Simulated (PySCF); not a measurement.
# C5H5Na (NaCp): levels of theory compared

Aim: a comparison of 5 runs (HF/STO-3G, HF/3-21G, HF/def2-SVP, PBE0/def2-SVP, MP2/STO-3G) of C5H5Na (NaCp). The job is set up through a Python script.

Program for the calculation: PySCF 2.14.0.

## (1) The system as given

C5H5Na: 11 atoms, total charge 0, spin state singlet. SMILES: `[cH]12->[Na+]345<-[cH]1[cH]->3[cH-]->4[cH]->52`. Geometry: a GFN2-xTB relaxation, a rough one for these elements and not checked as a minimum. This is one conformer, not always the lowest.

Bond lengths: Na1–C2 2.394 Å, Na1–C3 2.393 Å, C2–C3 1.403 Å, Na1–C4 2.395 Å, C3–C4 1.403 Å, Na1–C5 2.396 Å, C4–C5 1.403 Å, Na1–C6 2.396 Å, C2–C6 1.403 Å, C5–C6 1.402 Å, C2–H7 1.083 Å, C3–H8 1.083 Å, C4–H9 1.083 Å, C5–H10 1.083 Å, C6–H11 1.083 Å. Some angles: Na1–C2–C3 72.9°, Na1–C2–C6 73.1°, C3–C2–C6 108.0°, C2–Na1–C3 34.1°, C2–Na1–C4 56.6°, C2–Na1–C5 56.6°, C2–Na1–C6 34.1°, C3–Na1–C4 34.1°, C3–Na1–C5 56.6°, C3–Na1–C6 56.6°.

## (2) Energy and gradient at HF/STO-3G (run 1)

start.xyz

```xyz
11

Na    -0.029450     0.023870    -1.948600
C     -0.901720     0.778020     0.149860
C      0.464210     1.098770     0.131420
C      1.190800    -0.101330     0.108600
C      0.274370    -1.163130     0.110780
C     -1.018460    -0.620190     0.137090
H     -1.712770     1.477820     0.307070
H      0.883400     2.087010     0.272080
H      2.263680    -0.191480     0.225340
H      0.521380    -2.211120     0.226110
H     -1.935450    -1.178240     0.280250
```

calc.py

```python
import pyscf.grad
from pyscf import gto, scf

mol = gto.Mole()
mol.atom = 'start.xyz'
mol.charge = 0
mol.max_memory = 1860
mol.verbose = 4
mol.basis = 'sto-3g'
mol.build()

hf = scf.RHF(mol)
hf.conv_tol = 1e-10
hf.kernel()
if not hf.converged:
    hf = hf.newton().run(hf.mo_coeff, hf.mo_occ)

etot = hf.e_tot
print(f'total energy: {etot:.8f} hartree')
grad = hf.Gradients().kernel()
dip = hf.dip_moment()
pop, q = hf.mulliken_pop()
```

Run with:

```bash
$ OMP_NUM_THREADS=1 python calc.py
```

The program printed:

```text
PySCF version 2.14.0

[... 61 lines left out ...]
converged SCF energy = -349.765914560175
total energy: -349.76591456 hartree
[... 11 lines left out ...]
Dipole moment(X, Y, Z, Debye): -0.11851,  0.09181, -7.85080
[... 51 lines left out ...]
charge of   10H =      0.01715
```

It took 3.3 s on 1 thread of Intel Xeon at 2.70GHz, shared host; peak memory 0.12 GiB.

## (3) Energy and forces at HF/3-21G (run 2)

input.py

```python
import pyscf.grad
from pyscf import gto

system = gto.M(
    atom='''
Na  -0.029450   0.023870  -1.948600
C   -0.901720   0.778020   0.149860
C    0.464210   1.098770   0.131420
C    1.190800  -0.101330   0.108600
C    0.274370  -1.163130   0.110780
C   -1.018460  -0.620190   0.137090
H   -1.712770   1.477820   0.307070
H    0.883400   2.087010   0.272080
H    2.263680  -0.191480   0.225340
H    0.521380  -2.211120   0.226110
H   -1.935450  -1.178240   0.280250
''',
    max_memory=1860,
    spin=0,
    verbose=4,
    charge=0,
    basis='3-21g',
)

myscf = system.RHF()
myscf.conv_tol = 1e-10
myscf.kernel()
if not myscf.converged:
    myscf = myscf.newton().run(myscf.mo_coeff, myscf.mo_occ)

e_final = myscf.e_tot
print('Final energy', e_final)
grad = myscf.Gradients().kernel()
dip = myscf.dip_moment()
pop, q = myscf.mulliken_pop()
```

Run with:

```bash
$ OMP_NUM_THREADS=1 python input.py
```

The program printed:

```text
PySCF version 2.14.0

[... 63 lines left out ...]
converged SCF energy = -352.027830291366
Final energy -352.0278302913657
[... 11 lines left out ...]
Dipole moment(X, Y, Z, Debye): -0.09059,  0.06796, -6.06152
[... 80 lines left out ...]
charge of   10H =      0.21467
```

Wall time 3.6 s (1 thread of Intel Xeon at 2.70GHz, shared host); peak memory 0.14 GiB.

Runs 3 to 4 aren't shown in full; the table further down has their settings and results.

## (4) Energy and gradient at MP2/STO-3G (run 5)

run.py

```python
import pyscf.grad
from pyscf import gto, mp

system = gto.Mole()
system.atom = '''
Na  -0.029450   0.023870  -1.948600
C   -0.901720   0.778020   0.149860
C    0.464210   1.098770   0.131420
C    1.190800  -0.101330   0.108600
C    0.274370  -1.163130   0.110780
C   -1.018460  -0.620190   0.137090
H   -1.712770   1.477820   0.307070
H    0.883400   2.087010   0.272080
H    2.263680  -0.191480   0.225340
H    0.521380  -2.211120   0.226110
H   -1.935450  -1.178240   0.280250
'''
system.basis = 'sto-3g'
system.verbose = 4
system.max_memory = 1860
system.build()

calc0 = system.RHF()
calc0.conv_tol = 1e-10
calc0.kernel()
if not calc0.converged:
    calc0 = calc0.newton().run(calc0.mo_coeff, calc0.mo_occ)

pt = mp.MP2(calc0, frozen=6).run()
energy = pt.e_tot
print('E = %.10f Eh' % energy)
grad = pt.Gradients().kernel()
dip = calc0.dip_moment()
pop, q = calc0.mulliken_pop()
```

Run with:

```bash
$ OMP_NUM_THREADS=1 python run.py
```

The program printed:

```text
PySCF version 2.14.0

[... 61 lines left out ...]
converged SCF energy = -349.765914560175
[... 17 lines left out ...]
Dipole moment(X, Y, Z, Debye): -0.11851,  0.09181, -7.85080
[... 51 lines left out ...]
charge of   10H =      0.01715
```

Run time: 4.5 s. Hardware: 1 thread of Intel Xeon at 2.70GHz, shared host; peak memory 0.14 GiB.

## (5) All runs side by side

```csv
run,level,integration grid,frozen core orbitals,energy (Eh),dipole moment (D) of the reference,HOMO energy (eV),LUMO energy (eV),wall time
1,HF/STO-3G,–,–,-349.765915,7.85,-4.55,11.30,3.3 s
2,HF/3-21G,–,–,-352.027830,6.06,-7.27,0.20,3.6 s
3,HF/def2-SVP,–,–,-353.889739,6.01,-7.33,0.29,14 s
4,PBE0/def2-SVP,5,–,-355.298451,5.87,-5.35,-1.08,47 s
5,MP2/STO-3G,–,6,-350.095995,7.85,-4.55,11.30,4.5 s
```

## (6) Summary of results

| quantity | value |
| --- | --- |
| run 5: total energy | -350.09599 Eh |
| run 5: dipole moment (Hartree–Fock density) | 7.85 D |
| run 5: HOMO energy (Hartree–Fock orbitals) | -4.55 eV |
| run 5: LUMO energy (Hartree–Fock orbitals) | 11.30 eV |
| run 5: HOMO–LUMO gap (Hartree–Fock orbitals) | 15.85 eV |
| run 5: correlation energy (6 core orbitals frozen) | -330.1 mEh |
| run 5: largest force on an atom | 1.363 eV/Å |

Over runs 1, 2, 3, 4 the dipole moment (its size) runs from 5.87 D (PBE0/def2-SVP) to 7.85 D (HF/STO-3G). The two ends differ in method and basis. Over runs 1, 2, 3, 4 the HOMO–LUMO gap runs from 4.27 eV (PBE0/def2-SVP) to 15.85 eV (HF/STO-3G). In runs 1, 5 the basis is minimal, so the values are rough. All runs together took 73 s, the longest 47 s.
